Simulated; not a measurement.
**A single-point run on DySi2Os2**

The system is DySi2Os2, a cell made from a known one by a point change. Wanted, at the geometry given: whether it is a metal or has a gap, how the charge is shared and how far the cell is from equilibrium.

All numbers below are computed with an electronic-structure code (DFT, r2SCAN, no spin polarisation, plane waves, PAW).

## (1) The structure

Cell: a = 4.040 Å, b = 3.970 Å, c = 5.682 Å, α = 69.03°, β = 68.57°, γ = 90.79°. Nearest neighbours (Å): Os1: 4 Si at 2.27 to 2.46, 1 Os at 2.58; Os2: 4 Si at 2.33 to 2.50, 1 Os at 2.58; Si3: 1 Si at 2.25, 4 Os at 2.27 to 2.46, 3 Dy at 2.92 to 3.14; Si4: 1 Si at 2.25, 4 Os at 2.33 to 2.50, 4 Dy at 2.94 to 3.14; Dy5: 8 Si at 2.92 to 3.27, 7 Os at 3.01 to 3.27.

Coordinates:

```cif
data_structure
_symmetry_space_group_name_H-M 'P 1'
_symmetry_Int_Tables_number 1
_cell_length_a 4.0402
_cell_length_b 3.9698
_cell_length_c 5.6824
_cell_angle_alpha 69.027
_cell_angle_beta 68.572
_cell_angle_gamma 90.795
_cell_volume 78.11
loop_
_atom_site_label
_atom_site_type_symbol
_atom_site_fract_x
_atom_site_fract_y
_atom_site_fract_z
_atom_site_occupancy
Os1 Os 0.70645 0.24971 0.50385 1
Os2 Os 0.26427 0.75752 0.52027 1
Si1 Si 0.36521 0.39369 0.25192 1
Si2 Si 0.59644 0.59299 0.79141 1
Dy1 Dy 0.01128 0.97167 0.00691 1
```

Its first density is an earlier solution for the same cell, read from a checkpoint. A search with spin found a lower state; this run holds spin off, which is a constraint.

## (2) Self-consistent run

input.yaml

```yaml
crystal:
  lattice:
    - [-0.027915, 4.03996, -0.035015]
    - [3.969603, -0.027915, -0.032075]
    - [2.008773, 2.047427, -4.90536]
  atoms:
    - { symbol: Os, position: [0.706447, 0.249712, 0.503851] }
    - { symbol: Os, position: [0.264273, 0.757517, 0.520266] }
    - { symbol: Si, position: [0.365207, 0.393687, 0.251917] }
    - { symbol: Si, position: [0.596441, 0.592987, 0.79141] }
    - { symbol: Dy, position: [0.011277, 0.971667, 0.006912] }
kpoints:
  mp_grid: { grid: [5, 5, 4], shift: [0.0, 0.0, 0.0] }
magnetization:
  spin_polarized: false
scf:
  occupations: { method: tetrahedron }
  lower_state_search: "off"
  max_iter: 200
hamiltonian:
  pseudopotentials: { kind: paw }
  xc: r2scan
basis:
  ecutwfc: 500
  fft_grid_basis: typed
output:
  forces: true
  stress: true
  eigenvalues: true
  bader: true
  populations: true
  elf: true
  write_potential: true
  volumetric_format: npy
  dos:
    e_range: [-12, 8]
    de: 0.05
    projected: { site_lists: { Dy: [Dy], Os: [Os], Si: [Si] } }
checkpoint:
  read: saved_state
```

Output, cut to the lines that bear on the results:

```text
Warning: output.forces, output.stress, relax.cell or npt_langevin: where a Kohn–Sham band that disperses or a degenerate level is filled in part under the method tetrahedron, the forces or the stress that this run publishes need not agree with its energy (scf.occupations.method in the [...]
Warning: RAYON_NUM_THREADS=1 ignored (pool sized by the plan → 1); use --threads N
Dy: projections on atomic orbitals take those of the free atom [Kr 4d10] 4f10 5s2 5p6 5d0 6s2, of charge +0.00 (hamiltonian.pseudopotentials.projection_atoms); the dataset's partial waves leave at most 3.1e-4 of an orbital's norm unspanned inside its sphere
band count auto-derived: 37 (N_el = 60.0; filled up to band 30; 36 by the electrons, moments and atoms)
[...]
Pseudopotentials: kind: paw
Pseudopotential: Os, paw, valence charge 16, recommended cutoff 500 eV (meta_gga), Os.paw
Pseudopotential: Si, paw, valence charge 4, recommended cutoff 500 eV (meta_gga), Si.paw
Pseudopotential: Dy, paw, valence charge 20, recommended cutoff 500 eV (meta_gga), Dy.paw
Functional definition: r2SCAN
[...]
Crystal: 5 atoms, lattice volume = 78.115 Å³
Basis set: ecut = 500 eV, 1995 PW (Γ), exchange–correlation on 120×120×180 points (64 copies of the dense FFT grid, shifted against one another)
Bands: 37, of which v1, the nominal top of the filled ones, is band 30 counted from 1 (29 counted from 0)
Symmetry: 1 space group operations
Space group: P1 (ITA 1), of the structure as read, at distance tolerance 4.3e-5 Å
k-points: 51 of 100 (time reversal used)
[...]
SCF iter   1: F=—  HF=-34689.245689 eV  |F-HF|=—  |Δ(HF+E_count)|=         —  Δρ=9.89e-3  dr2=5.93e-3  dr2_τ=1.72e-1  ethr=1.42e-5  ⟨swp⟩=2.8  Hψ=12527  notcnv=0
[...]
SCF iter  47: F=-34689.477442 eV  HF=-34689.477441 eV  |F-HF|=8.85e-8  |Δ(HF+E_count)|=   8.21e-8  Δρ=8.93e-6  dr2=3.81e-8  dr2_τ=2.01e-9  ethr=1.67e-10  ⟨swp⟩=10.2  Hψ=16727  notcnv=0
[...]
SCF converged after 47 iterations
Stability not checked: this state was not tested for a lower state beside it, because cold or Methfessel-Paxton smearing, or corrected tetrahedra, fill the levels in a way that the test cannot read (fill_not_monotonic; see scf.lower_state_search)
Free energy (F): -34689.477442 eV
[...]
E sigma→0 (E₀):  -34689.477442 eV
Entropy (-TS):   -0.018209 eV (-3.642 meV/atom)
Fermi energy:    17.720088 eV
[...]
--- Forces (eV/Å), atoms counted from 1 ---
  atom   1  Os     0.22259171     3.06754492    -0.86688565
  atom   2  Os    -0.87815616    -2.47165321     0.00631905
  atom   3  Si    -0.29685860    -1.38690195    -1.04771275
  atom   4  Si     0.13547462     1.46978127     2.16724769
  atom   5  Dy     0.81695090    -0.67874276    -0.25897448
[...]
--- Stress (GPa, compression-positive) ---
       14.223387       2.028701       1.584358
        2.030123      12.387858      -4.847198
        1.585902      -4.841378      14.163316
  P = ⅓ Tr σ = 13.5915 GPa (135.915 kbar)
--- Band table (eV; the first three rows and the last of 51) ---
[...]
--- Löwdin populations: 5 sites ---
  site symbol       q [e]
     0     Os     15.6558
     1     Os     15.6579
     2     Si      3.9796
     3     Si      3.9962
     4     Dy     20.2895
  spilling = 0.007017 (of n_electrons = 60.000000)
--- Bader charges: 5 sites ---
  site symbol  charge [e]  shift [e]
     0     Os     -1.2833     0.0205
     1     Os     -1.2969     0.0362
     2     Si      0.8716     0.1246
     3     Si      0.2137     0.0679
     4     Dy      1.4950     0.0000
  estimated error of the sums over rays = 1.1e-3 e
```

Wall time 3.7 min (1 thread of an Arm CPU, shared host); peak memory 0.55 GiB.

## (3) Forces on the atoms, stress on the cell

The largest forces, with each atom's nearest neighbour:

| atom | force (eV/Å) | nearest | distance (Å) | direction |
| --- | --- | --- | --- | --- |
| Os1 | 3.195 | Si3 | 2.27 | away from it |
| Os2 | 2.623 | Si4 | 2.33 | away from it |
| Si4 | 2.622 | Si3 | 2.25 | away from it |
| Si3 | 1.763 | Si4 | 2.25 | away from it |
| Dy5 | 1.093 | Si3 | 2.92 | away from it |

Diagonalising the stress gives 7.38, 15.19, 18.20 GPa, so P = 13.59 GPa (positive in compression).

## (4) Total and projected density of states

States per cell by energy window, from dos.tsv and pdos.tsv (tetrahedra; eV from the Fermi level):

| from | to | total | Dy d | Dy f | Os d | Si p |
| --- | --- | --- | --- | --- | --- | --- |
| -4.5 | -4.0 | 1.92 | 0.14 | 0.02 | 1.15 | 0.49 |
| -4.0 | -3.5 | 2.22 | 0.18 | 0.04 | 1.33 | 0.51 |
| -3.5 | -3.0 | 2.21 | 0.16 | 0.06 | 1.38 | 0.41 |
| -3.0 | -2.5 | 2.13 | 0.16 | 0.11 | 1.34 | 0.39 |
| -2.5 | -2.0 | 2.54 | 0.15 | 0.43 | 1.41 | 0.39 |
| -2.0 | -1.5 | 7.11 | 0.10 | 5.83 | 0.84 | 0.22 |
| -1.5 | -1.0 | 3.25 | 0.18 | 1.44 | 1.24 | 0.25 |
| -1.0 | -0.5 | 2.05 | 0.15 | 0.29 | 1.30 | 0.18 |
| -0.5 | 0.0 | 2.60 | 0.26 | 1.03 | 0.99 | 0.16 |
| 0.0 | 0.5 | 5.42 | 0.20 | 4.20 | 0.76 | 0.15 |
| 0.5 | 1.0 | 1.25 | 0.19 | 0.32 | 0.50 | 0.14 |
| 1.0 | 1.5 | 1.05 | 0.24 | 0.09 | 0.46 | 0.14 |
| 1.5 | 2.0 | 0.75 | 0.21 | 0.03 | 0.32 | 0.12 |
| 2.0 | 2.5 | 0.92 | 0.24 | 0.01 | 0.39 | 0.17 |

The bands computed are complete only to about 3.0 eV above the Fermi level.

## (5) How the electrons are shared

Gathered by element (positive charge: electrons given up):

| element | atoms | Bader charge (e) | Bader volume (Å³) | Löwdin charge (e) |
| --- | --- | --- | --- | --- |
| Os | 2 | -1.30 to -1.28 | 19.8 to 19.9 | +0.34 |
| Si | 2 | +0.21 to +0.87 | 10.5 to 13.0 | 0.00 to +0.02 |
| Dy | 1 | +1.49 | 14.9 | -0.29 |

The Löwdin projection spills 0.7 % of the electrons and depends on the orbitals chosen; where it disagrees with Bader's partition, neither is an observable.

## (6) Maps of the fields

Maps in the plane spanned by a and b at height 0.504 along c (axes of the input's cell), one cell: a runs left to right (12 points from zero), b bottom to top (12 points), 91° apart. Near the nuclei they are pseudo-fields.

Valence density. Ten steps from '0' (0.21 e/Å³) to '9' (7.89 e/Å³), finer at the low end (step k begins (100^(k/10) - 1)/99 of the way up):
```
247886432111
369998521001
379998521001
268997421001
236775322211
123443334432
211223468863
211123589985
311123699996
211123589985
212233468863
124554344432
```

ELF. Ten even steps from '0' (0.21) to '9' (0.71):
```
106983243113
159688223122
179269312112
049996123222
104761243113
310123412101
233344138840
133342288893
133331592395
143342388882
332234148830
300222422101
```

Atoms within 0.2 Å of the plane, in fractions of a and b: Os at (0.71, 0.25), Os at (0.26, 0.76).

At the density minimum on each short contact:

| contact | length (Å) | minimum at (fraction) | density (e/Å³) | ELF |
| --- | --- | --- | --- | --- |
| Si3–Si4 | 2.249 | no inner minimum | – | – |
| Os1–Si3 | 2.271 | no inner minimum | – | – |
| Os1–Os2 | 2.582 | 0.50 | 0.595 | 0.42 |
| Dy5–Si3 | 2.917 | 0.50 | 0.202 | 0.14 |

```
fraction  Si3–Si4  Os1–Si3  Os1–Os2  Dy5–Si3
     0.2    0.276     6.63     5.56     5.45
     0.3    0.504     3.49      2.1     1.34
     0.4    0.607     1.35     0.79    0.335
     0.5    0.619    0.786    0.595    0.202
     0.6    0.615    0.654     0.79    0.265
     0.7    0.515    0.524     2.11    0.365
     0.8    0.281    0.279     5.57    0.309
```

(Smooth valence density in e/Å³ at fractions of each contact.)

## (7) Outcome

```
                                                 quantity                                             value
             above the lowest state of the earlier search                                about 990 meV/atom
                                            largest force                                 3.195 eV/Å on Os1
                                                 pressure                                          13.6 GPa
                                                character                                             metal
density of states, mean within 0.25 eV of the Fermi level                                11 per eV per cell
                                            Bader charges  Os -1.30 to -1.28, Si +0.21 to +0.87, Dy +1.49 e
```

In words: With spin held off this is not the lowest state, so what follows is not the ground state's. Bands cross the Fermi level: a metal; within 0.25 eV of the Fermi level the density of states averages 11 per eV per cell, mostly Dy f (71 %) and Os d (17 %). Forces reach 3.2 eV/Å, so the geometry is far from rest and the levels are not those of the relaxed cell. Dy loses most charge (+1.49 e on average) and Os gains most (-1.29 e). The pressure of 13.6 GPa says the cell is too small, and unequal principal stresses would change its shape. Os1 feels the largest force, 3.20 eV/Å, so the positions are not relaxed.

Caveats: empty levels are not fully converged; open f shell without moments; the k mesh is coarse if the cell is a metal; forces and stress under tetrahedra may miss the slope of the energy.
